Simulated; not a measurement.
# A spherical quantum dot from 28 to 35 electrons

Which level does each new electron take in a parabolic well with ω = 0.0839 hartree*, and at which counts is the dot hardest to charge further? Each count tries a few candidate levels and keeps the lowest.

The numbers are computed with a radial solver (version 2): non-relativistic spin-polarised Kohn-Sham, LDA (Slater exchange, Perdew-Wang correlation), spherically averaged shells.

## 1. The model

| Item | Value |
| --- | --- |
| well | a parabolic well with ω = 0.0839 hartree* |
| functional | LDA (Slater exchange, Perdew-Wang correlation) |
| levels | named by radial order: 1s, 1p, 1d, 2s, 1f and so on |
| units | effective atomic units, hartree* and bohr* |
| configuration carried in | 1s2 1p6 1d10 2s2 1f(up 7, down 0) (N = 27, energy 40.142695) |

## 2. Electron number 28

Trying: add 1f down. Settings:

```ini
kind = parabolic
xc = PW
omega = 0.0839  # hartree
z = 0  # e
electrons = 28
background = 0  # e
configuration = 1s2 1p6 1d10 2s2 1f(up 7, down 1)
```

On the command line:

```
python run_model.py task.json out
```

task.json names the series; the program runs every candidate in turn, and a move starts from the lowest state found so far. In the records, mag is the spin moment and err the last SCF error; their hartree and bohr are effective units.

Results of the run (chosen fields of its result record, rounded):

```text
status: converged
energy_total [hartree]: 42.6962247
energy_kinetic [hartree]: 1.218788
energy_external [hartree]: 14.74382
energy_hartree [hartree]: 29.85716
energy_xc [hartree]: -3.123541
energy_background [hartree]: 0.0
orbitals [level, occupation, hartree, mean radius in bohr]:
  - ["1s up", 1, 2.52352, 10.023]
  - ["1p up", 3, 2.53628, 11.4415]
  - ["1d up", 5, 2.55364, 12.2944]
  - ["2s up", 1, 2.56611, 8.79034]
  - ["1f up", 7, 2.57528, 12.9263]
  - ["1s down", 1, 2.52899, 9.34111]
  - ["1p down", 3, 2.54375, 11.1699]
  - ["1d down", 5, 2.56203, 12.1977]
  - ["2s down", 1, 2.56961, 9.2247]
  - ["1f down", 1, 2.58405, 12.9134]
r2_mean [bohr^2]: 149.6091
mag [bohr magneton]: 6
err: 6e-10
```

Trying: add 2p up. Changed: configuration = 1s2 1p6 1d10 2s2 1f(up 7, down 0) 2p(up 1, down 0).

Result:

```text
status: converged
energy_total [hartree]: 42.708524
energy_kinetic [hartree]: 1.229595
energy_external [hartree]: 14.74998
energy_hartree [hartree]: 29.84874
energy_xc [hartree]: -3.119793
energy_background [hartree]: 0.0
orbitals [level, occupation, hartree, mean radius in bohr]:
  - ["1s up", 1, 2.52298, 10.3404]
  - ["1p up", 3, 2.5349, 11.5501]
  - ["1d up", 5, 2.55191, 12.3444]
  - ["2s up", 1, 2.56766, 8.77138]
  - ["1f up", 7, 2.57336, 12.9511]
  - ["2p up", 1, 2.59658, 10.001]
  - ["1s down", 1, 2.53228, 9.96942]
  - ["1p down", 3, 2.5452, 11.4084]
  - ["1d down", 5, 2.56268, 12.2986]
  - ["2s down", 1, 2.57502, 8.96605]
r2_mean [bohr^2]: 149.6716
mag [bohr magneton]: 8
err: 5.1e-10
```

Trying: add 1g up. Changed: configuration = 1s2 1p6 1d10 2s2 1f(up 7, down 0) 1g(up 1, down 0).

Result:

```text
status: converged
energy_total [hartree]: 42.7115144
energy_kinetic [hartree]: 1.244196
energy_external [hartree]: 14.75566
energy_hartree [hartree]: 29.84465
energy_xc [hartree]: -3.132997
energy_background [hartree]: 0.0
orbitals [level, occupation, hartree, mean radius in bohr]:
  - ["1s up", 1, 2.52223, 10.1118]
  - ["1p up", 3, 2.53475, 11.4719]
  - ["1d up", 5, 2.55201, 12.3027]
  - ["2s up", 1, 2.56531, 8.74079]
  - ["1f up", 7, 2.57361, 12.9242]
  - ["1g up", 1, 2.59918, 13.4375]
  - ["1s down", 1, 2.52933, 9.17735]
  - ["1p down", 3, 2.54462, 11.0782]
  - ["1d down", 5, 2.56321, 12.1503]
  - ["2s down", 1, 2.57005, 9.33135]
r2_mean [bohr^2]: 149.7293
mag [bohr magneton]: 8
err: 1.4e-09
```

| candidate | configuration | above the lowest (hartree*) |
| --- | --- | --- |
| add 1f down | 1s2 1p6 1d10 2s2 1f(up 7, down 1) | lowest |
| add 2p up | 1s2 1p6 1d10 2s2 1f(up 7, down 0) 2p(up 1, down 0) | 0.0123 |
| add 1g up | 1s2 1p6 1d10 2s2 1f(up 7, down 0) 1g(up 1, down 0) | 0.0153 |

Lowest: 1s2 1p6 1d10 2s2 1f(up 7, down 1).

## 3. Electron number 29

Trying: add 1f down. Settings:

```ini
kind = parabolic
xc = PW
omega = 0.0839  # hartree
z = 0  # e
electrons = 29
background = 0  # e
configuration = 1s2 1p6 1d10 2s2 1f(up 7, down 2)
```

Results of the run (chosen fields of its result record, rounded):

```text
status: converged
energy_total [hartree]: 45.3106066
energy_kinetic [hartree]: 1.257772
energy_external [hartree]: 15.6329
energy_hartree [hartree]: 31.65291
energy_xc [hartree]: -3.23298
energy_background [hartree]: 0.0
orbitals [level, occupation, hartree, mean radius in bohr]:
  - ["1s up", 1, 2.58622, 9.96605]
  - ["1p up", 3, 2.59915, 11.5074]
  - ["1d up", 5, 2.61633, 12.4027]
  - ["2s up", 1, 2.62711, 8.94286]
  - ["1f up", 7, 2.63759, 13.0523]
  - ["1s down", 1, 2.5905, 9.38244]
  - ["1p down", 3, 2.60513, 11.2764]
  - ["1d down", 5, 2.62306, 12.3217]
  - ["2s down", 1, 2.62998, 9.32456]
  - ["1f down", 2, 2.64463, 13.0417]
r2_mean [bohr^2]: 153.1608
mag [bohr magneton]: 5
err: 6.8e-10
```

Trying: add 2p up. Changed: configuration = 1s2 1p6 1d10 2s2 1f(up 7, down 1) 2p(up 1, down 0).

Result:

```text
status: converged
energy_total [hartree]: 45.3231336
energy_kinetic [hartree]: 1.268537
energy_external [hartree]: 15.63933
energy_hartree [hartree]: 31.64347
energy_xc [hartree]: -3.228198
energy_background [hartree]: 0.0
orbitals [level, occupation, hartree, mean radius in bohr]:
  - ["1s up", 1, 2.58576, 10.3079]
  - ["1p up", 3, 2.59779, 11.6201]
  - ["1d up", 5, 2.61461, 12.4526]
  - ["2s up", 1, 2.62861, 8.89862]
  - ["1f up", 7, 2.63569, 13.0758]
  - ["2p up", 1, 2.65735, 10.0611]
  - ["1s down", 1, 2.59373, 10.0399]
  - ["1p down", 3, 2.60647, 11.5214]
  - ["1d down", 5, 2.62361, 12.4229]
  - ["2s down", 1, 2.63529, 9.04059]
  - ["1f down", 1, 2.64481, 13.0863]
r2_mean [bohr^2]: 153.2238
mag [bohr magneton]: 7
err: 1.3e-09
```

Trying: add 2p down. Changed: configuration = 1s2 1p6 1d10 2s2 1f(up 7, down 1) 2p(up 0, down 1).

Result:

```text
status: converged
energy_total [hartree]: 45.3266769
energy_kinetic [hartree]: 1.269759
energy_external [hartree]: 15.64134
energy_hartree [hartree]: 31.6413
energy_xc [hartree]: -3.225726
energy_background [hartree]: 0.0
orbitals [level, occupation, hartree, mean radius in bohr]:
  - ["1s up", 1, 2.58756, 10.6188]
  - ["1p up", 3, 2.5988, 11.7419]
  - ["1d up", 5, 2.61524, 12.497]
  - ["2s up", 1, 2.6323, 8.73216]
  - ["1f up", 7, 2.63616, 13.0884]
  - ["1s down", 1, 2.59127, 9.68305]
  - ["1p down", 3, 2.60502, 11.3663]
  - ["1d down", 5, 2.62265, 12.3639]
  - ["2s down", 1, 2.63192, 9.29525]
  - ["1f down", 1, 2.64407, 13.0672]
  - ["2p down", 1, 2.66081, 10.1374]
r2_mean [bohr^2]: 153.2435
mag [bohr magneton]: 5
err: 1.2e-09
```

Trying: move 1f up to 1f down. Changed: configuration = 1s2 1p6 1d10 2s2 1f(up 6, down 3).

Result:

```text
status: converged
energy_total [hartree]: 45.3162237
energy_kinetic [hartree]: 1.257006
energy_external [hartree]: 15.6354
energy_hartree [hartree]: 31.65054
energy_xc [hartree]: -3.226729
energy_background [hartree]: 0.0
orbitals [level, occupation, hartree, mean radius in bohr]:
  - ["1s up", 1, 2.58696, 9.85648]
  - ["1p up", 3, 2.60019, 11.4655]
  - ["1d up", 5, 2.6175, 12.3877]
  - ["2s up", 1, 2.62748, 9.00964]
  - ["1f up", 6, 2.63882, 13.05]
  - ["1s down", 1, 2.58952, 9.50808]
  - ["1p down", 3, 2.60377, 11.3285]
  - ["1d down", 5, 2.62152, 12.34]
  - ["2s down", 1, 2.62919, 9.23784]
  - ["1f down", 3, 2.64303, 13.0441]
r2_mean [bohr^2]: 153.1853
mag [bohr magneton]: 3
err: 6.9e-10
```

| candidate | configuration | above the lowest (hartree*) |
| --- | --- | --- |
| add 1f down | 1s2 1p6 1d10 2s2 1f(up 7, down 2) | lowest |
| add 2p up | 1s2 1p6 1d10 2s2 1f(up 7, down 1) 2p(up 1, down 0) | 0.0125 |
| add 2p down | 1s2 1p6 1d10 2s2 1f(up 7, down 1) 2p(up 0, down 1) | 0.0161 |
| move 1f up to 1f down | 1s2 1p6 1d10 2s2 1f(up 6, down 3) | 0.00562 |

Lowest: 1s2 1p6 1d10 2s2 1f(up 7, down 2).

## 4. 30 electrons

Trying: add 1f down. Settings:

```ini
kind = parabolic
xc = PW
omega = 0.0839  # hartree
z = 0  # e
electrons = 30
background = 0  # e
configuration = 1s2 1p6 1d10 2s2 1f(up 7, down 3)
```

Results of the run (chosen fields of its result record, rounded):

```text
status: converged
energy_total [hartree]: 47.9853086
energy_kinetic [hartree]: 1.295729
energy_external [hartree]: 16.5416
energy_hartree [hartree]: 33.49152
energy_xc [hartree]: -3.343537
energy_background [hartree]: 0.0
orbitals [level, occupation, hartree, mean radius in bohr]:
  - ["1s up", 1, 2.6482, 9.89526]
  - ["1p up", 3, 2.66133, 11.5678]
  - ["1d up", 5, 2.67834, 12.5083]
  - ["2s up", 1, 2.68755, 9.10822]
  - ["1f up", 7, 2.69925, 13.1763]
  - ["1s down", 1, 2.65141, 9.41573]
  - ["1p down", 3, 2.66593, 11.3785]
  - ["1d down", 5, 2.68353, 12.4427]
  - ["2s down", 1, 2.68981, 9.4292]
  - ["1f down", 3, 2.70469, 13.1677]
r2_mean [bohr^2]: 156.6615
mag [bohr magneton]: 4
err: 1.5e-09
```

Trying: add 2p up. Changed: configuration = 1s2 1p6 1d10 2s2 1f(up 7, down 2) 2p(up 1, down 0).

Result:

```text
status: converged
energy_total [hartree]: 47.9979829
energy_kinetic [hartree]: 1.306448
energy_external [hartree]: 16.54824
energy_hartree [hartree]: 33.48115
energy_xc [hartree]: -3.337861
energy_background [hartree]: 0.0
orbitals [level, occupation, hartree, mean radius in bohr]:
  - ["1s up", 1, 2.64783, 10.2621]
  - ["1p up", 3, 2.66, 11.685]
  - ["1d up", 5, 2.67664, 12.558]
  - ["2s up", 1, 2.68898, 9.03783]
  - ["1f up", 7, 2.69738, 13.1985]
  - ["2p up", 1, 2.71752, 10.1233]
  - ["1s down", 1, 2.6546, 10.102]
  - ["1p down", 3, 2.66718, 11.6296]
  - ["1d down", 5, 2.684, 12.5439]
  - ["2s down", 1, 2.69503, 9.11968]
  - ["1f down", 2, 2.7048, 13.2109]
r2_mean [bohr^2]: 156.7244
mag [bohr magneton]: 6
err: 1.6e-09
```

Trying: add 2p down. Changed: configuration = 1s2 1p6 1d10 2s2 1f(up 7, down 2) 2p(up 0, down 1).

Result:

```text
status: converged
energy_total [hartree]: 48.0008159
energy_kinetic [hartree]: 1.307474
energy_external [hartree]: 16.54986
energy_hartree [hartree]: 33.47941
energy_xc [hartree]: -3.335936
energy_background [hartree]: 0.0
orbitals [level, occupation, hartree, mean radius in bohr]:
  - ["1s up", 1, 2.64971, 10.5995]
  - ["1p up", 3, 2.66104, 11.8162]
  - ["1d up", 5, 2.67728, 12.6057]
  - ["2s up", 1, 2.6926, 8.84303]
  - ["1f up", 7, 2.69784, 13.2125]
  - ["1s down", 1, 2.65217, 9.7271]
  - ["1p down", 3, 2.66579, 11.4693]
  - ["1d down", 5, 2.68311, 12.4836]
  - ["2s down", 1, 2.6917, 9.38649]
  - ["1f down", 2, 2.70412, 13.1912]
  - ["2p down", 1, 2.72029, 10.1927]
r2_mean [bohr^2]: 156.7398
mag [bohr magneton]: 4
err: 8.7e-10
```

Trying: move 1f up to 1f down. Changed: configuration = 1s2 1p6 1d10 2s2 1f(up 6, down 4).

Result:

```text
status: converged
energy_total [hartree]: 47.9893792
energy_kinetic [hartree]: 1.295176
energy_external [hartree]: 16.54341
energy_hartree [hartree]: 33.4898
energy_xc [hartree]: -3.339005
energy_background [hartree]: 0.0
orbitals [level, occupation, hartree, mean radius in bohr]:
  - ["1s up", 1, 2.64892, 9.78041]
  - ["1p up", 3, 2.66237, 11.5239]
  - ["1d up", 5, 2.67952, 12.4929]
  - ["2s up", 1, 2.68797, 9.18173]
  - ["1f up", 6, 2.70048, 13.174]
  - ["1s down", 1, 2.65053, 9.54145]
  - ["1p down", 3, 2.66466, 11.43]
  - ["1d down", 5, 2.68211, 12.4605]
  - ["2s down", 1, 2.68909, 9.34187]
  - ["1f down", 4, 2.70319, 13.17]
r2_mean [bohr^2]: 156.6787
mag [bohr magneton]: 2
err: 8.2e-10
```

| candidate | configuration | above the lowest (hartree*) |
| --- | --- | --- |
| add 1f down | 1s2 1p6 1d10 2s2 1f(up 7, down 3) | lowest |
| add 2p up | 1s2 1p6 1d10 2s2 1f(up 7, down 2) 2p(up 1, down 0) | 0.0127 |
| add 2p down | 1s2 1p6 1d10 2s2 1f(up 7, down 2) 2p(up 0, down 1) | 0.0155 |
| move 1f up to 1f down | 1s2 1p6 1d10 2s2 1f(up 6, down 4) | 0.00407 |

The series goes on from 1s2 1p6 1d10 2s2 1f(up 7, down 3).

From the same record, its empty bound levels (hartree) and its density (bohr, e/bohr³):

```text
empty: [["2p up", 2.7174], ["1g up", 2.7239], ["2d up", 2.7494], ["2p down", 2.7196], ["1g down", 2.7293], ["2d down", 2.7521]]
r: [0.5007, 1.759, 3.017, 4.275, 5.533, 6.791, 8.049, 9.307, 10.57, 11.82, 13.08, 14.34, 15.6, 16.86, 18.11, 19.37, 20.63, 21.89, 23.15, 24.4]
n: [0.002479, 0.00231, 0.002004, 0.001669, 0.001427, 0.001367, 0.0015, 0.001765, 0.002036, 0.002146, 0.001948, 0.001431, 0.0008026, 0.0003283, 9.669e-05, 1.997e-05, 2.937e-06, 3.087e-07, 2.349e-08, 1.316e-09]
```

## 5. 31 electrons

Trying: add 1f down. Settings:

```ini
kind = parabolic
xc = PW
omega = 0.0839  # hartree
z = 0  # e
electrons = 31
background = 0  # e
configuration = 1s2 1p6 1d10 2s2 1f(up 7, down 4)
```

Results of the run (chosen fields of its result record, rounded):

```text
status: converged
energy_total [hartree]: 50.7198052
energy_kinetic [hartree]: 1.332724
energy_external [hartree]: 17.46977
energy_hartree [hartree]: 35.3724
energy_xc [hartree]: -3.455086
energy_background [hartree]: 0.0
orbitals [level, occupation, hartree, mean radius in bohr]:
  - ["1s up", 1, 2.70948, 9.81091]
  - ["1p up", 3, 2.72285, 11.6227]
  - ["1d up", 5, 2.7397, 12.6111]
  - ["2s up", 1, 2.74743, 9.28616]
  - ["1f up", 7, 2.76028, 13.2983]
  - ["1s down", 1, 2.71174, 9.44178]
  - ["1p down", 3, 2.72616, 11.4767]
  - ["1d down", 5, 2.74347, 12.5611]
  - ["2s down", 1, 2.74912, 9.53829]
  - ["1f down", 4, 2.76422, 13.2916]
r2_mean [bohr^2]: 160.1148
mag [bohr magneton]: 3
err: 9e-10
```

Trying: add 2p up. Changed: configuration = 1s2 1p6 1d10 2s2 1f(up 7, down 3) 2p(up 1, down 0).

Result:

```text
status: converged
energy_total [hartree]: 50.7325609
energy_kinetic [hartree]: 1.343386
energy_external [hartree]: 17.47659
energy_hartree [hartree]: 35.36122
energy_xc [hartree]: -3.448638
energy_background [hartree]: 0.0
orbitals [level, occupation, hartree, mean radius in bohr]:
  - ["1s up", 1, 2.7092, 10.2029]
  - ["1p up", 3, 2.72154, 11.7445]
  - ["1d up", 5, 2.73803, 12.6608]
  - ["2s up", 1, 2.7488, 9.18923]
  - ["1f up", 7, 2.75843, 13.3192]
  - ["2p up", 1, 2.77712, 10.188]
  - ["1s down", 1, 2.71489, 10.1562]
  - ["1p down", 3, 2.72734, 11.7335]
  - ["1d down", 5, 2.74387, 12.6621]
  - ["2s down", 1, 2.75423, 9.20316]
  - ["1f down", 3, 2.76427, 13.3333]
r2_mean [bohr^2]: 160.1774
mag [bohr magneton]: 5
err: 3.3e-10
```

Trying: add 2p down. Changed: configuration = 1s2 1p6 1d10 2s2 1f(up 7, down 3) 2p(up 0, down 1).

Result:

```text
status: converged
energy_total [hartree]: 50.73474
energy_kinetic [hartree]: 1.344214
energy_external [hartree]: 17.47785
energy_hartree [hartree]: 35.35988
energy_xc [hartree]: -3.447199
energy_background [hartree]: 0.0
orbitals [level, occupation, hartree, mean radius in bohr]:
  - ["1s up", 1, 2.71118, 10.5673]
  - ["1p up", 3, 2.72261, 11.8858]
  - ["1d up", 5, 2.73867, 12.7119]
  - ["2s up", 1, 2.75233, 8.96543]
  - ["1f up", 7, 2.7589, 13.3346]
  - ["1s down", 1, 2.71248, 9.76296]
  - ["1p down", 3, 2.726, 11.5679]
  - ["1d down", 5, 2.74303, 12.6004]
  - ["2s down", 1, 2.75095, 9.48278]
  - ["1f down", 3, 2.76365, 13.3131]
  - ["2p down", 1, 2.77925, 10.2487]
r2_mean [bohr^2]: 160.1889
mag [bohr magneton]: 3
err: 3.8e-10
```

Trying: move 1f up to 1f down. Changed: configuration = 1s2 1p6 1d10 2s2 1f(up 6, down 5).

Result:

```text
status: converged
energy_total [hartree]: 50.7224323
energy_kinetic [hartree]: 1.332367
energy_external [hartree]: 17.47094
energy_hartree [hartree]: 35.37129
energy_xc [hartree]: -3.45216
energy_background [hartree]: 0.0
orbitals [level, occupation, hartree, mean radius in bohr]:
  - ["1s up", 1, 2.71019, 9.69093]
  - ["1p up", 3, 2.72388, 11.5764]
  - ["1d up", 5, 2.74088, 12.5952]
  - ["2s up", 1, 2.7479, 9.36607]
  - ["1f up", 6, 2.76151, 13.296]
  - ["1s down", 1, 2.71094, 9.56812]
  - ["1p down", 3, 2.72499, 11.528]
  - ["1d down", 5, 2.74213, 12.5786]
  - ["2s down", 1, 2.74846, 9.45001]
  - ["1f down", 5, 2.76282, 13.2939]
r2_mean [bohr^2]: 160.1255
mag [bohr magneton]: 1
err: 1.2e-09
```

| candidate | configuration | above the lowest (hartree*) |
| --- | --- | --- |
| add 1f down | 1s2 1p6 1d10 2s2 1f(up 7, down 4) | lowest |
| add 2p up | 1s2 1p6 1d10 2s2 1f(up 7, down 3) 2p(up 1, down 0) | 0.0128 |
| add 2p down | 1s2 1p6 1d10 2s2 1f(up 7, down 3) 2p(up 0, down 1) | 0.0149 |
| move 1f up to 1f down | 1s2 1p6 1d10 2s2 1f(up 6, down 5) | 0.00263 |

The series goes on from 1s2 1p6 1d10 2s2 1f(up 7, down 4).

## 6. N = 32

Trying: add 1f down. Settings:

```ini
kind = parabolic
xc = PW
omega = 0.0839  # hartree
z = 0  # e
electrons = 32
background = 0  # e
configuration = 1s2 1p6 1d10 2s2 1f(up 7, down 5)
```

Results of the run (chosen fields of its result record, rounded):

```text
status: converged
energy_total [hartree]: 53.5135789
energy_kinetic [hartree]: 1.368813
energy_external [hartree]: 18.41727
energy_hartree [hartree]: 37.29502
energy_xc [hartree]: -3.567522
energy_background [hartree]: 0.0
orbitals [level, occupation, hartree, mean radius in bohr]:
  - ["1s up", 1, 2.77009, 9.71359]
  - ["1p up", 3, 2.78372, 11.6717]
  - ["1d up", 5, 2.80044, 12.7112]
  - ["2s up", 1, 2.8068, 9.47612]
  - ["1f up", 7, 2.82069, 13.4183]
  - ["1s down", 1, 2.7715, 9.46135]
  - ["1p down", 3, 2.78584, 11.5713]
  - ["1d down", 5, 2.80287, 12.6771]
  - ["2s down", 1, 2.80791, 9.65142]
  - ["1f down", 5, 2.82324, 13.4136]
r2_mean [bohr^2]: 163.524
mag [bohr magneton]: 2
err: 1.4e-09
```

Trying: add 2p up. Changed: configuration = 1s2 1p6 1d10 2s2 1f(up 7, down 4) 2p(up 1, down 0).

Result:

```text
status: converged
energy_total [hartree]: 53.5263629
energy_kinetic [hartree]: 1.379407
energy_external [hartree]: 18.42424
energy_hartree [hartree]: 37.28312
energy_xc [hartree]: -3.56041
energy_background [hartree]: 0.0
orbitals [level, occupation, hartree, mean radius in bohr]:
  - ["1s up", 1, 2.76991, 10.1303]
  - ["1p up", 3, 2.78244, 11.7987]
  - ["1d up", 5, 2.79879, 12.7609]
  - ["2s up", 1, 2.80808, 9.35284]
  - ["1f up", 7, 2.81888, 13.4381]
  - ["2p up", 1, 2.83614, 10.2555]
  - ["1s down", 1, 2.77462, 10.203]
  - ["1p down", 3, 2.78696, 11.8335]
  - ["1d down", 5, 2.80321, 12.7776]
  - ["2s down", 1, 2.81292, 9.29087]
  - ["1f down", 4, 2.82325, 13.4537]
r2_mean [bohr^2]: 163.5859
mag [bohr magneton]: 4
err: 1.1e-09
```

Trying: add 2p down. Changed: configuration = 1s2 1p6 1d10 2s2 1f(up 7, down 4) 2p(up 0, down 1).

Result:

```text
status: converged
energy_total [hartree]: 53.5279371
energy_kinetic [hartree]: 1.380034
energy_external [hartree]: 18.42516
energy_hartree [hartree]: 37.28215
energy_xc [hartree]: -3.559402
energy_background [hartree]: 0.0
orbitals [level, occupation, hartree, mean radius in bohr]:
  - ["1s up", 1, 2.77198, 10.5219]
  - ["1p up", 3, 2.78354, 11.9505]
  - ["1d up", 5, 2.79944, 12.8154]
  - ["2s up", 1, 2.81151, 9.09985]
  - ["1f up", 7, 2.81935, 13.4548]
  - ["1s down", 1, 2.77223, 9.79121]
  - ["1p down", 3, 2.78567, 11.6626]
  - ["1d down", 5, 2.80242, 12.7148]
  - ["2s down", 1, 2.80968, 9.58388]
  - ["1f down", 4, 2.82267, 13.4332]
  - ["2p down", 1, 2.83769, 10.3053]
r2_mean [bohr^2]: 163.594
mag [bohr magneton]: 2
err: 9.8e-11
```

Trying: move 1f up to 1f down. Changed: configuration = 1s2 1p6 1d10 2s2 1f(up 6, down 6).

Result:

```text
status: converged
energy_total [hartree]: 53.5148526
energy_kinetic [hartree]: 1.36864
energy_external [hartree]: 18.41784
energy_hartree [hartree]: 37.29448
energy_xc [hartree]: -3.566103
energy_background [hartree]: 0.0
orbitals [level, occupation, hartree, mean radius in bohr]:
  - ["1s up", 1, 2.77077, 9.58881]
  - ["1p up", 3, 2.78475, 11.6227]
  - ["1d up", 5, 2.80162, 12.6946]
  - ["2s up", 1, 2.80731, 9.56192]
  - ["1f up", 6, 2.82193, 13.4159]
  - ["1s down", 1, 2.77077, 9.58881]
  - ["1p down", 3, 2.78475, 11.6227]
  - ["1d down", 5, 2.80162, 12.6946]
  - ["2s down", 1, 2.80731, 9.56192]
  - ["1f down", 6, 2.82193, 13.4159]
r2_mean [bohr^2]: 163.529
mag [bohr magneton]: 0
err: 4.6e-10
```

| candidate | configuration | above the lowest (hartree*) |
| --- | --- | --- |
| add 1f down | 1s2 1p6 1d10 2s2 1f(up 7, down 5) | lowest |
| add 2p up | 1s2 1p6 1d10 2s2 1f(up 7, down 4) 2p(up 1, down 0) | 0.0128 |
| add 2p down | 1s2 1p6 1d10 2s2 1f(up 7, down 4) 2p(up 0, down 1) | 0.0144 |
| move 1f up to 1f down | 1s2 1p6 1d10 2s2 1f(up 6, down 6) | 0.00127 |

Kept: 1s2 1p6 1d10 2s2 1f(up 7, down 5).

[end of part 1 of 2]
